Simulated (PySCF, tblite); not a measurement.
# CH₉F₂Ge₃N: geometry, infrared bands and NMR shifts

Aim: predict the infrared bands and NMR shifts of CH₉F₂Ge₃N (`[NH2][Ge]([GeH3])([GeH3])[CH](F)F`).

Programs: tblite 0.8.0 and PySCF 2.14.0, with density-fitted response routines of our own. Each step states its level of theory. These are calculated values for one molecule in the gas phase, unless marked as measured. Atoms count from 0, in the outputs and in this text.

### 1 The molecule as given

16 atoms, charge 0, multiplicity 1; geometry from: force field or distance geometry start.

Bonds of the start (Å): N0–Ge1 1.85, Ge1–Ge2 2.41, Ge1–Ge3 2.38, Ge1–C4 1.94, C4–F5 1.39, C4–F6 1.40, N0–H7 1.03, N0–H8 1.05, Ge2–H9 1.53, Ge2–H10 1.55, Ge2–H11 1.53, Ge3–H12 1.55, Ge3–H13 1.56, Ge3–H14 1.57, C4–H15 1.10.

### 2 Optimising the geometry with GFN2-xTB

Job settings and geometry (Å):

```
{"job": {"kind": "relax", "xc": "GFN2-xTB", "basis": "xTB"}, "charge": 0, "multiplicity": 1}
N     -1.017700    -0.588500     1.744100
Ge    -0.150900    -0.137600     0.170700
Ge     1.097900     1.876200     0.601100
Ge     1.305500    -1.850000    -0.621300
C     -1.493800     0.348700    -1.138600
F     -2.463800     1.086600    -0.470000
F     -0.867400     1.194500    -2.067900
H     -1.459000    -1.521500     1.721700
H     -1.776700     0.117900     1.918300
H      1.974800     1.653300     1.840400
H      0.024500     2.966700     0.877400
H      1.880000     2.157600    -0.689300
H      0.483400    -2.858900    -1.469300
H      2.512100    -1.266500    -1.414300
H      1.881200    -2.631500     0.606500
H     -1.937800    -0.538200    -1.620900
```

Run with:

```sh
> OMP_NUM_THREADS=1 python probes_run.py task.json out
```

One launch serves the whole session: the jobs run in the order shown.

The program printed:

```text
step      E/eV     max force
  0    -677.19109    1.946
  1    -677.36450    1.135
  2    -677.49687    0.963
  3    -677.55530    0.694
  4    -677.59216    0.457
  5    -677.60679    0.349
  6    -677.62826    0.560
  7    -677.64898    0.538
  8    -677.67225    0.438
  9    -677.68589    0.327
 10    -677.69319    0.168
 11    -677.69819    0.203
 12    -677.70378    0.261
 13    -677.70908    0.230
 14    -677.71202    0.119
 15    -677.71316    0.073
 16    -677.71384    0.066
 17    -677.71477    0.095
 18    -677.71610    0.122
 19    -677.71759    0.131
 20    -677.71881    0.112
 21    -677.71971    0.075
 22    -677.72058    0.069
 23    -677.72154    0.081
 24    -677.72264    0.095
 25    -677.72398    0.098
 26    -677.72574    0.121
 27    -677.72814    0.153
 28    -677.73126    0.164
 29    -677.73460    0.162
 30    -677.73724    0.119
 31    -677.73910    0.090
 32    -677.74059    0.093
 33    -677.74208    0.116
 34    -677.74396    0.136
 35    -677.74622    0.136
 36    -677.74830    0.119
 37    -677.74977    0.109
 38    -677.75071    0.100
 39    -677.75139    0.079
 40    -677.75195    0.056
 41    -677.75245    0.074
 42    -677.75309    0.101
 43    -677.75419    0.130
 44    -677.75646    0.143
 45    -677.75797    0.107
 46    -677.75920    0.097
 47    -677.76005    0.079
 48    -677.76103    0.130
 49    -677.76245    0.169
 50    -677.76432    0.147
 51    -677.76646    0.100
 52    -677.76798    0.087
 53    -677.76908    0.103
 54    -677.76984    0.093
 55    -677.77068    0.087
 56    -677.77167    0.120
 57    -677.77288    0.125
 58    -677.77399    0.103
 59    -677.77480    0.067
 60    -677.77534    0.058
 61    -677.77576    0.076
 62    -677.77606    0.061
 63    -677.77627    0.027
 64    -677.77640    0.023
 65    -677.77650    0.035
 66    -677.77669    0.054
 67    -677.77690    0.056
 68    -677.77710    0.034
 69    -677.77721    0.024
 70    -677.77729    0.027
 71    -677.77741    0.037
 72    -677.77762    0.050
 73    -677.77797    0.059
 74    -677.77838    0.052
 75    -677.77869    0.034
 76    -677.77888    0.035
 77    -677.77908    0.043
 78    -677.77944    0.074
 79    -677.78003    0.098
 80    -677.78077    0.090
 81    -677.78129    0.055
 82    -677.78160    0.073
 83    -677.78196    0.037
 84    -677.78226    0.043
 85    -677.78282    0.048
 86    -677.78337    0.046
 87    -677.78380    0.057
 88    -677.78407    0.052
 89    -677.78442    0.045
 90    -677.78464    0.040
 91    -677.78477    0.026
 92    -677.78483    0.021
 93    -677.78488    0.028
 94    -677.78497    0.034
 95    -677.78513    0.050
 96    -677.78539    0.054
 97    -677.78562    0.033
 98    -677.78571    0.030
 99    -677.78574    0.022
100    -677.78579    0.019
101    -677.78583    0.017
102    -677.78596    0.029
103    -677.78610    0.025
104    -677.78616    0.031
105    -677.78626    0.020
106    -677.78632    0.023
107    -677.78639    0.021
108    -677.78643    0.022
109    -677.78654    0.029
110    -677.78670    0.032
111    -677.78695    0.033
112    -677.78719    0.033
113    -677.78734    0.023
114    -677.78742    0.020
115    -677.78748    0.015
116    -677.78755    0.018
117    -677.78763    0.022
118    -677.78771    0.022
119    -677.78778    0.032
120    -677.78782    0.021
121    -677.78787    0.021
122    -677.78792    0.018
123    -677.78797    0.018
124    -677.78803    0.017
125    -677.78812    0.022
126    -677.78819    0.022
127    -677.78824    0.021
128    -677.78829    0.019
129    -677.78834    0.017
130    -677.78839    0.018
131    -677.78842    0.013
132    -677.78844    0.011
133    -677.78847    0.014
134    -677.78851    0.022
135    -677.78859    0.026
136    -677.78868    0.025
137    -677.78876    0.020
138    -677.78880    0.016
139    -677.78884    0.017
140    -677.78889    0.020
141    -677.78897    0.024
142    -677.78906    0.018
143    -677.78913    0.016
144    -677.78916    0.017
145    -677.78921    0.017
146    -677.78928    0.028
147    -677.78936    0.031
148    -677.78944    0.022
149    -677.78950    0.019
150    -677.78954    0.017
151    -677.78958    0.023
152    -677.78964    0.021
153    -677.78973    0.021
154    -677.78978    0.016
155    -677.78982    0.015
156    -677.78986    0.015
157    -677.78991    0.016
158    -677.78996    0.015
159    -677.79001    0.018
160    -677.79006    0.016
161    -677.79010    0.015
162    -677.79013    0.013
163    -677.79016    0.017
164    -677.79019    0.017
165    -677.79021    0.016
166    -677.79024    0.015
167    -677.79029    0.018
168    -677.79034    0.023
169    -677.79038    0.018
170    -677.79042    0.018
171    -677.79045    0.015
172    -677.79048    0.016
173    -677.79052    0.016
174    -677.79055    0.018
175    -677.79057    0.012
176    -677.79058    0.007
```

The steps of the relaxation: (not every step is listed)

```
step  energy from step 0 (eV)  largest force (eV/Å)
   0                   0.0000                1.9461
   1                  -0.1734                1.1348
   2                  -0.3058                0.9628
   3                  -0.3642                0.6939
   4                  -0.4011                0.4572
   5                  -0.4157                0.3488
   6                  -0.4372                0.5601
   7                  -0.4579                0.5380
   8                  -0.4812                0.4383
  24                  -0.5315                0.0948
  40                  -0.5609                0.0557
  56                  -0.5806                0.1199
  72                  -0.5865                0.0502
  88                  -0.5930                0.0516
 104                  -0.5951                0.0314
 120                  -0.5967                0.0215
 136                  -0.5976                0.0249
 152                  -0.5985                0.0208
 168                  -0.5992                0.0232
 171                  -0.5994                0.0150
 172                  -0.5994                0.0162
 173                  -0.5994                0.0159
 174                  -0.5995                0.0179
 175                  -0.5995                0.0121
 176                  -0.5995                0.0070
```

Close pairs (by a distance rule), those that changed most:

```
   bond  before (Å)  after (Å)  change (Å)
 Ge1–C4       1.938      2.054      +0.117
Ge3–H14       1.565      1.498      -0.067
Ge2–H10       1.555      1.498      -0.057
Ge3–H13       1.557      1.501      -0.057
Ge3–H12       1.553      1.504      -0.049
  N0–H8       1.051      1.011      -0.040
Ge2–H11       1.535      1.498      -0.037
  C4–F6       1.404      1.370      -0.034
```

The next job starts from the end point, and lists it.

### 3 Vibrational analysis with GFN2-xTB

Job settings and geometry (Å):

```
{"job": {"kind": "ir", "xc": "GFN2-xTB", "basis": "xTB"}, "charge": 0, "multiplicity": 1}
N     -0.880246    -0.566524     1.732728
Ge    -0.006038    -0.119056     0.197177
Ge     1.027461     2.029298     0.532970
Ge     1.172545    -2.103617    -0.504025
C     -1.380941     0.385629    -1.243218
F     -2.630987     0.121070    -0.768027
F     -1.298083     1.747284    -1.372426
H     -1.397789    -1.435259     1.731550
H     -1.468760     0.147161     2.141771
H      2.190563     1.998464     1.482468
H      0.058466     3.023028     1.095448
H      1.556039     2.617412    -0.738761
H      0.408749    -2.903677    -1.523290
H      2.501994    -1.833371    -1.145412
H      1.453173    -3.054777     0.618594
H     -1.313747    -0.044120    -2.248960
```

The program printed:

```text
mode    cm-1     km/mol
  1     -16.3      0.04
  2      24.4      2.15
  3      51.7      1.18
  4      68.1      5.16
  5      75.6      0.70
  6     101.8      0.20
  7     128.8      5.99
  8     135.0      8.58
  9     184.3      1.80
 10     202.5     34.03
 11     234.6     11.26
 12     267.6     36.99
 13     296.0     46.72
 14     378.7     10.06
 15     380.1      7.82
 16     404.7     35.94
 17     413.3     10.66
 18     477.2      4.71
 19     501.9     66.37
 20     515.1    174.87
 21     647.0     64.84
 22     730.8   1221.66
 23     773.3    129.04
 24     782.2    292.28
 25     849.5     78.68
 26     856.5     59.16
 27     859.3    138.87
 28     861.4    201.33
 29     971.4    161.43
 30    1047.3     86.01
 31    1171.6     28.17
 32    1256.1      3.35
 33    1484.3     39.62
 34    1914.6    170.25
 35    1931.1    212.05
 36    2010.3    368.61
 37    2025.7    458.94
 38    2033.6    387.50
 39    2043.7    700.13
 40    2902.2     36.92
 41    3403.2      0.65
 42    3429.5      1.63
```

Which atoms move in the most intense modes:

```
cm⁻¹  km/mol                                 atoms
 731  1221.7  H11 14 %, H9 14 %, H10 13 %, H8 13 %
 782   292.3          H14 23 %, H12 23 %, H13 21 %
 861   201.3          H12 40 %, H13 29 %, H14 11 %
1931   212.1           H9 44 %, H10 26 %, H11 25 %
2010   368.6                    H12 44 %, H13 42 %
2026   458.9           H9 49 %, H11 24 %, H10 17 %
2034   387.5          H14 61 %, H13 17 %, H10 12 %
2044   700.1                    H11 46 %, H10 39 %
```

### 4 Shielding tensors: PBE0/pcSseg-1

Same as in step 3 but for these lines:

```diff
@@ -1,2 +1,2 @@
-{"job": {"kind": "ir", "xc": "GFN2-xTB", "basis": "xTB"}, "charge": 0, "multiplicity": 1}
+{"job": {"kind": "nmr", "xc": "PBE0", "basis": "pcSseg-1"}, "charge": 0, "multiplicity": 1}
 N     -0.880246    -0.566524     1.732728
```

With the program's defaults for keys left out, this is: GIAO PBE0/pcSseg-1 NMR shielding, non-relativistic, gas phase.

The program printed:

```text
coarse grid: 65400 points
cycle   1  E = -6527.0050039741  dE = -1.437e+00  |g| = 1.585e+00  |ddm| = 3.857e+00
cycle   2  E = -6526.8018149940  dE =  2.032e-01  |g| = 1.818e+00  |ddm| = 1.675e+00
cycle   3  E = -6527.1815614682  dE = -3.797e-01  |g| = 3.043e-01  |ddm| = 1.249e+00
cycle   4  E = -6527.1986899744  dE = -1.713e-02  |g| = 9.645e-02  |ddm| = 2.675e-01
cycle   5  E = -6527.1999795266  dE = -1.290e-03  |g| = 1.407e-02  |ddm| = 7.337e-02
cycle   6  E = -6527.2000172723  dE = -3.775e-05  |g| = 5.391e-03  |ddm| = 1.946e-02
cycle   7  E = -6527.2000222550  dE = -4.983e-06  |g| = 1.399e-03  |ddm| = 4.903e-03
final grid: 132872 points
cycle   8  E = -6527.1999677399  dE =  1.574e-07  |g| = 1.918e-03  |ddm| = 3.735e-03
cycle   9  E = -6527.1999670348  dE =  7.051e-07  |g| = 2.799e-03  |ddm| = 3.329e-03
cycle  10  E = -6527.1999683758  dE = -1.341e-06  |g| = 2.144e-04  |ddm| = 1.966e-03
cycle  11  E = -6527.1999683832  dE = -7.494e-09  |g| = 3.595e-05  |ddm| = 1.945e-04
cycle  12  E = -6527.1999683834  dE = -1.965e-10  |g| = 6.412e-06  |ddm| = 2.912e-05
converged SCF energy = -6527.1999683834

GIAO shielding tensors (ppm)
atom      isotropic    diamagn.    paramagn.     s11        s22        s33       span
  0 N      255.680     319.523     -63.843    222.953    260.735    283.351     60.398
  1 Ge    1349.621    2756.208   -1406.587   1254.764   1347.478   1446.621    191.857
  2 Ge    1669.640    2754.397   -1084.757   1643.523   1659.690   1705.706     62.184
  3 Ge    1679.166    2754.479   -1075.313   1634.278   1669.474   1733.747     99.469
  4 C       56.265     249.021    -192.755     34.244     66.526     68.026     33.781
  5 F      309.846     474.126    -164.280    191.601    307.527    430.411    238.810
  6 F      298.252     475.763    -177.510    184.460    311.855    398.442    213.982
  7 H       31.288      32.097      -0.808     22.507     27.028     44.330     21.823
  8 H       31.059      32.243      -1.184     22.209     27.390     43.577     21.369
  9 H       28.419      28.419      -0.001     21.275     22.920     41.060     19.786
 10 H       28.138      28.835      -0.697     21.039     23.239     40.136     19.096
 11 H       28.368      28.714      -0.346     21.454     23.039     40.611     19.157
 12 H       28.232      28.674      -0.442     20.986     23.136     40.573     19.587
 13 H       28.292      28.422      -0.131     20.948     23.265     40.662     19.714
 14 H       28.334      28.430      -0.096     21.150     22.980     40.872     19.722
 15 H       25.455      30.263      -4.808     23.615     24.384     28.366      4.751
```

Wall time 61 s (1 thread of Arm Neoverse V2, shared host); peak memory 1.1 GiB.

Shifts follow as δ = σ(reference) − σ, with reference shieldings (ppm) from runs at the same level and on the same kind of geometry: 1H TMS 31.72, 13C TMS 186.9, 19F CFCl3 170.9, 15N NH3 267.7, 73Ge GeMe4 1331. The references are single molecules in the gas phase, so shifts against H2O, NH3, PH3, H3PO4 or CFCl3 are not on the usual liquid scales and can be off by tens of ppm. Atoms listed in one row are averaged.

```
                      atoms                                 environment  σ (ppm)  δ (ppm)
                         C4                 sp3 CH bonded to 2 F and Ge     56.3    130.7
                        H15  hydrogen on an sp3 CH bonded to 2 F and Ge    25.46     6.26
H9, H10, H11, H12, H13, H14        hydrogen on a germanium bonded to Ge    28.30     3.42
                     H7, H8         hydrogen on a nitrogen bonded to Ge    31.17     0.54
                         N0                  nitrogen bonded to Ge, 2 H    255.7     12.0
                        Ge1              germanium bonded to C, 2 Ge, N     1350      -19
                   Ge2, Ge3                 germanium bonded to Ge, 3 H     1674     -343
                     F5, F6                     fluorine of a CF2 group    304.0   -133.1
```

The run also stored atomic charges by several schemes (e):

```
   atoms  Mulliken    IAO  Hirshfeld  ESP fit
      N0     -0.67  -0.78      -0.32    -0.95
     Ge1      0.38   0.53       0.25     0.33
Ge2, Ge3      0.04   0.20       0.20     0.11
      C4      0.29   0.20       0.05     0.20
  F5, F6     -0.31  -0.30      -0.11    -0.20
```

Mayer bond orders: N0–Ge1 0.98, Ge1–Ge2 0.92, Ge1–Ge3 0.90, Ge1–C4 0.75, C4–F5 0.90, C4–F6 0.89.

### 5 Results

```
                                                                  quantity                  value
                                 strongest single infrared mode (GFN2-xTB)  731 cm⁻¹, 1222 km/mol
                                              zero-point energy (GFN2-xTB)          55.5 kcal/mol
                                    13C shifts against TMS (PBE0/pcSseg-1)              130.7 ppm
    1H shifts against TMS (PBE0/pcSseg-1, means over atoms taken as alike)   6.26, 3.42, 0.54 ppm
                                    15N shifts against NH3 (PBE0/pcSseg-1)               12.0 ppm
73Ge shifts against GeMe4 (PBE0/pcSseg-1, means over atoms taken as alike)          -19, -343 ppm
 19F shifts against CFCl3 (PBE0/pcSseg-1, means over atoms taken as alike)             -133.1 ppm
```

**Reading.** Relaxing lowered the energy by 0.599 eV in 176 steps; the close pair that moved most is Ge1–C4, from 1.938 to 2.054 Å. The lowest mode is slightly imaginary (16i cm⁻¹), a soft motion within the noise of the Hessian, so the minimum is not strictly shown. The strongest single mode, at 731 cm⁻¹, has its largest shares on H11, H9, H10 and H8 (the list is cut at 4 atoms). GFN2-xTB is a fitted tight-binding method: band positions and strengths are rough. Its intensities can rank the bands wrongly. The most deshielded hydrogen is H15 (hydrogen on an sp3 CH bonded to 2 F and Ge), at 6.26 ppm: its carbon carries F, which withdraws density. At PBE0/pcSseg-1: Shielding is most anisotropic at F5, F6 (span 226 ppm, paramagnetic term -171 ppm). Spin-orbit coupling is left out, which matters for shieldings and couplings at and beside the heavy atoms.
